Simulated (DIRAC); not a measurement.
**RaS at HF/dyall-v2z (DKH2-SO, basis special S:cc-pVTZ, uncontracted yes)**

Aim: a point of an energy scan of RaS. 

Program for the calculation: DIRAC 26.1 (patched).

## Step 1: The system as given

RaS has 2 atoms, charge 0, and is taken as a singlet.

Bond lengths: Ra1–S2 2.605 Å.

## Step 2: A point of an energy scan at HF/dyall-v2z (DKH2-SO, basis special S:cc-pVTZ, uncontracted yes)

Input file RaS.xyz:

```xyz
2
geometry
Ra      0.00000000      0.00000000      0.00000000
S       0.00000000      0.00000000      2.60457464
```

Input file run.inp:

```
! DIRAC input
**DIRAC
.WAVE FUNCTION
**HAMILTONIAN
.DKH2
**INTEGRALS
*READIN
.UNCONTRACT
**WAVE FUNCTION
.SCF
**MOLECULE
*BASIS
.DEFAULT
dyall.v2z
.SPECIAL
S BASIS cc-pVTZ
*END OF
```

Run with:

```sh
$ pam --inp=run.inp --mol=RaS.xyz --noarch --mw=163 --aw=368
```

The program printed:

```text
[...]
It.    1    -15653.74100412      0.00D+00  0.00D+00  0.00D+00               0.12395716s   Atom. scrpot
[...]
It.   21    -25379.46132267     -5.82D-11  1.93D-08  3.96D-08   DIIS   9    2.25800000s   LL
[...]
* Convergence after   21 iterations.
[...]
                                   TOTAL ENERGY
                                   ------------
   Charge of molecule : 0
   Electronic energy                        :    -25665.527807766422
   Other contributions to the total energy
   Nuclear repulsion energy                 :       286.066485100213
[...]
   Total energy                             :    -25379.461322666211
[...]
  * Closed shell, f = 1.0000
   -3825.489652805  ( 2)       -710.070016056  ( 2)       -683.541593183  ( 2)       -571.446615485  ( 2)       -179.094431223  ( 2)
    -166.866901926  ( 2)       -141.072920407  ( 2)       -121.290371967  ( 2)       -115.910233091  ( 2)        -92.073831936  ( 2)
     -45.512518590  ( 2)        -40.007760388  ( 2)        -33.355498030  ( 2)        -24.399063630  ( 2)        -23.135175148  ( 2)
     -11.340551397  ( 2)        -11.028251128  ( 2)         -9.943180930  ( 2)         -8.836907112  ( 2)         -7.802068339  ( 2)
[...]
  * Closed shell, f = 1.0000
    -571.446493344  ( 2)       -141.072678303  ( 2)       -121.289857519  ( 2)       -115.909953027  ( 2)        -33.355651359  ( 2)
     -24.398709265  ( 2)        -23.134950834  ( 2)        -11.340529052  ( 2)        -11.028244646  ( 2)         -6.451038323  ( 2)
      -6.346705060  ( 2)         -3.095932192  ( 2)         -2.877839733  ( 2)         -0.728503038  ( 2)         -0.235707981  ( 2)
  * Virtual eigenvalues, f = 0.0000
[...]
  * Closed shell, f = 1.0000
    -115.909532765  ( 2)        -23.134722770  ( 2)        -11.340361166  ( 2)        -11.028201799  ( 2)         -2.880613529  ( 2)
  * Virtual eigenvalues, f = 0.0000
       0.104335585  ( 2)          0.685539067  ( 2)          0.753238959  ( 2)          1.979654154  ( 2)          1.999959273  ( 2)
       2.039524980  ( 2)          2.086253169  ( 2)          2.099347882  ( 2)          3.882443716  ( 2)         12.800607822  ( 2)
[...]
  * Closed shell, f = 1.0000
     -11.028050107  ( 2)
  * Virtual eigenvalues, f = 0.0000
       2.036945867  ( 2)          2.099346025  ( 2)         12.979965131  ( 2)         41.197780268  ( 2)        109.953914208  ( 2)
     280.956027175  ( 2)        736.161556695  ( 2)       2177.436944833  ( 2)
[...]
* HOMO - LUMO gap:
    E(LUMO) :    -0.01851835 au (symmetry E1 )
  - E(HOMO) :    -0.23471140 au (symmetry E1 )
  ------------------------------------------
    gap     :     0.21619304 au
[...]
```

It took 60 s on 1 thread of Arm Neoverse V2, shared host; peak memory 0.28 GiB.

## Step 3: Outcome

Level: HF/dyall-v2z (DKH2-SO, basis special S:cc-pVTZ, uncontracted yes).

| quantity | value |
| --- | --- |
| total energy | -25379.46132 Eh |
| HOMO energy | -6.39 eV |
| LUMO energy | -0.50 eV |
| HOMO–LUMO gap | 5.88 eV |
